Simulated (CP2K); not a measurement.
# InNH2ClF (SMILES [NH2][In]([F])[Cl]): PM6

Aim: the vertical singlet–triplet gap of InNH2ClF at PM6, from 2 runs. 

Program for the calculation: CP2K 2026.2.

2 further runs of the same task are left out: 1 that didn't finish, 1 set aside as unsound or not needed.

## Step 1: The system as given

InNH2ClF has 6 atoms, charge 0, and is taken as a singlet. As SMILES, `[NH2][In]([F])[Cl]`. Geometry: a GFN2-xTB relaxation, a rough one for these elements and not checked as a minimum.

Bond lengths: N1–In2 2.059 Å, In2–F3 1.973 Å, In2–Cl4 2.285 Å, N1–H5 1.017 Å, N1–H6 1.016 Å. Angles: N1–In2–F3 109.7°, N1–In2–Cl4 134.3°, F3–In2–Cl4 115.6°, In2–N1–H5 106.6°, In2–N1–H6 110.5°, H5–N1–H6 107.5°.

## Step 2: Energy and gradient at PM6

Input file calc.inp:

```
&GLOBAL
 PROJECT_NAME calc
 RUN_TYPE ENERGY_FORCE
 PRINT_LEVEL MEDIUM
&END
&FORCE_EVAL
 METHOD QUICKSTEP
 &DFT
  &QS
   METHOD PM6
   EPS_DEFAULT 1.0E-10
   &SE
    &COULOMB
     CUTOFF [angstrom] 50
     RC_RANGE [angstrom] 0
    &END
    &EXCHANGE
     CUTOFF [angstrom] 50
     RC_RANGE [angstrom] 0
    &END
   &END
  &END
  &POISSON
   PERIODIC NONE
   POISSON_SOLVER ANALYTIC
  &END
  &SCF
   SCF_GUESS ATOMIC
   EPS_SCF 1.0E-06
   MAX_SCF 30
   &OT
    MINIMIZER DIIS
    PRECONDITIONER FULL_SINGLE_INVERSE
   &END
   &OUTER_SCF
    EPS_SCF 1.0E-06
    MAX_SCF 10
   &END
  &END
  &PRINT
   &MOMENTS
    PERIODIC F
    REFERENCE COM
    MAX_MOMENT 1
   &END
   &MO_CUBES
    NLUMO 3
    NHOMO -1
    WRITE_CUBE F
   &END
   &HIRSHFELD OFF
   &END
  &END
 &END
 &SUBSYS
  &CELL
   ABC 17.9 19.7 19.1
   PERIODIC NONE
  &END
  &COORD
   N      8.791925    11.106965     8.712375
   In     8.868095     9.156255     9.365695
   F      8.001835     7.977215     8.041275
   Cl     9.898165     8.096365    11.108755
   H      8.075555    11.144665     7.991245
   H      8.499345    11.722785     9.465925
  &END
 &END
 &PRINT
  &FORCES ON
  &END
 &END
&END
```

Command:

```
$ OMP_NUM_THREADS=1 cp2k.psmp -i calc.inp > calc.out 2>&1
```

The program printed:

```text
CP2K| version string:                                       CP2K version 2026.2
[...]
 GLOBAL| Method name                                                        CP2K
[...]
 GLOBAL| Run type                                                   ENERGY_FORCE
[...]
                             - Atoms:                                          6
[...]
                             - Spherical basis functions:                     23
[...]
 Number of electrons:                                                         24
[...]
     1 OT DIIS     0.80E-01    0.0     0.27450138       -33.4239371693 -3.34E+01
[...]
    10 OT DIIS     0.80E-01    0.0     0.00000089       -36.3189407015 -1.57E-10
  *** SCF run converged in    10 steps ***
  Core-core repulsion energy [eV]:                           1034.26442281958907
  Core Hamiltonian energy [eV]:                             -1635.99746694227883
  Two-electron integral energy [eV]:                         -773.11118513860220
  Electronic energy [eV]:                                   -2022.55305951157993
  Total energy [eV]:                                         -988.28863669199109
  Atomic reference energy [eV]:                               985.12902264405113
  Heat of formation [kcal/mol]:                               -72.86243665573699
[...]
 SE_DIPOLE| Moment [Debye]          1.42553880      -2.36991282      -1.24598411
 SE_DIPOLE| Derivative [a.u.]       0.00000000       0.00000000       0.00000000
 *** WARNING in qs_scf_post_se.F:140 :: Printing of MO cube files not ***
 *** implemented for Semi-Empirical method.                           ***
 ENERGY| Total FORCE_EVAL ( QS ) energy [hartree]            -36.318940701555903
 FORCES| Atomic forces [hartree/bohr]
 FORCES|   Atom     x               y               z               |f|
 FORCES|      1 -9.32983803E-03  2.78258388E-02 -2.11344922E-03   2.94243072E-02
 FORCES|      2 -8.54921486E-03 -2.36160883E-02 -1.48144938E-02   2.91595255E-02
 FORCES|      3  1.80047786E-03  4.58874799E-04  4.52145286E-03   4.88833536E-03
 FORCES|      4  8.82084139E-03 -7.78171248E-03  1.63706765E-02   2.01584062E-02
 FORCES|      5  3.63275923E-03  3.45450255E-03  2.66302159E-04   5.02010402E-03
 FORCES|      6  3.62497441E-03 -3.41415423E-04 -4.23048851E-03   5.58158015E-03
 FORCES| Sum    -1.38777878E-17 -5.55111512E-17  5.55111512E-17
 FORCES| Total atomic force                                       7.97218215E-17
[...]
```

Wall time 0.87 s (1 thread of Arm Neoverse N1, shared host); peak memory 0.14 GiB.

## Step 3: The triplet at the same level

Input file molecule.inp:

```
&GLOBAL
  PROJECT molecule
  RUN_TYPE ENERGY_FORCE
  PRINT_LEVEL MEDIUM
&END

&FORCE_EVAL
  METHOD QUICKSTEP
  &DFT
    MULTIPLICITY 3
    UKS T
    &QS
      METHOD PM6
      EPS_DEFAULT 1.0E-10
      &SE
        &COULOMB
          CUTOFF [angstrom] 50
          RC_RANGE [angstrom] 0
        &END
        &EXCHANGE
          CUTOFF [angstrom] 50
          RC_RANGE [angstrom] 0
        &END
      &END
    &END
    &POISSON
      PERIODIC NONE
      POISSON_SOLVER ANALYTIC
    &END
    &SCF
      SCF_GUESS ATOMIC
      EPS_SCF 1.0E-06
      MAX_SCF 40
      &OT
        MINIMIZER DIIS
        PRECONDITIONER FULL_ALL
      &END
      &OUTER_SCF
        EPS_SCF 1.0E-06
        MAX_SCF 5
      &END
    &END
    &PRINT
      &MOMENTS
        PERIODIC F
        REFERENCE COM
        MAX_MOMENT 1
      &END
      &MO_CUBES
        NLUMO 3
        NHOMO -1
        WRITE_CUBE F
      &END
      &HIRSHFELD OFF
      &END
    &END
  &END
  &SUBSYS
    &CELL
      ABC 17.9 19.7 19.1
      PERIODIC NONE
    &END
    &COORD
      N      8.791925    11.106965     8.712375
      In     8.868095     9.156255     9.365695
      F      8.001835     7.977215     8.041275
      Cl     9.898165     8.096365    11.108755
      H      8.075555    11.144665     7.991245
      H      8.499345    11.722785     9.465925
    &END
  &END
  &PRINT
    &FORCES ON
    &END
  &END
&END
```

Command:

```
$ OMP_NUM_THREADS=1 cp2k.psmp -i molecule.inp -o molecule.out
```

The program printed:

```text
CP2K| version string:                                       CP2K version 2026.2
[...]
 GLOBAL| Method name                                                        CP2K
[...]
 GLOBAL| Run type                                                   ENERGY_FORCE
[...]
                             - Atoms:                                          6
[...]
                             - Spherical basis functions:                     23
[...]
 Number of electrons:                                                         13
[...]
     1 OT DIIS     0.15E+00    0.0     0.14316875       -33.2354083723 -3.32E+01
[...]
    12 OT DIIS     0.15E+00    0.0     0.00000087       -36.2407280360 -1.83E-10
  *** SCF run converged in    12 steps ***
  Core-core repulsion energy [eV]:                           1034.26442281958907
  Core Hamiltonian energy [eV]:                             -1632.60979005355830
  Two-electron integral energy [eV]:                         -775.62998918835228
  Electronic energy [eV]:                                   -2020.42478464773467
  Total energy [eV]:                                         -986.16036182814537
  Atomic reference energy [eV]:                               985.12902264405113
  Heat of formation [kcal/mol]:                               -23.78324847005961
[...]
 SE_DIPOLE| Moment [Debye]          0.96362011      -7.01587811       1.75458494
 SE_DIPOLE| Derivative [a.u.]       0.00000000       0.00000000       0.00000000
 *** WARNING in qs_scf_post_se.F:140 :: Printing of MO cube files not ***
 *** implemented for Semi-Empirical method.                           ***
 ENERGY| Total FORCE_EVAL ( QS ) energy [hartree]            -36.240728036242459
 FORCES| Atomic forces [hartree/bohr]
 FORCES|   Atom     x               y               z               |f|
 FORCES|      1 -4.68852259E-02  6.81193747E-02 -1.51558666E-02   8.40724325E-02
 FORCES|      2 -7.87198093E-03 -7.55491815E-02  1.58744968E-02   7.75992691E-02
 FORCES|      3  3.77565958E-03 -1.89327915E-03 -2.01320495E-03   4.67900688E-03
 FORCES|      4  1.78643541E-02 -1.80830020E-02  2.11597645E-02   3.30736412E-02
 FORCES|      5  1.53273724E-02  1.51737841E-02 -1.28984512E-02   2.51305016E-02
 FORCES|      6  1.77898207E-02  1.22323039E-02 -6.96673856E-03   2.26857318E-02
 FORCES| Sum     2.77555756E-17  4.57966998E-16  1.11022302E-16
 FORCES| Total atomic force                                       4.72048826E-16
[...]
```

Wall time 1.6 s (1 thread of Arm Neoverse N1, shared host); peak memory 0.14 GiB.

## Step 4: Results

Level: PM6.

```
                                          quantity           value
                             singlet: total energy    -36.31894 Eh
                            singlet: dipole moment          3.03 D
singlet: heat of formation at this unrelaxed shape  -72.9 kcal/mol
                 singlet: largest force on an atom      1.513 eV/Å
                             triplet: total energy    -36.24073 Eh
                            triplet: dipole moment          7.30 D
triplet: heat of formation at this unrelaxed shape  -23.8 kcal/mol
                 triplet: largest force on an atom      4.323 eV/Å
  vertical energy of the triplet above the singlet        2.128 eV
```

What this shows: At this shape the triplet lies 2.13 eV (205 kJ/mol) above the singlet. The largest force (singlet) is 1.51 eV/Å: the shape isn't a stationary point for this species at this level.
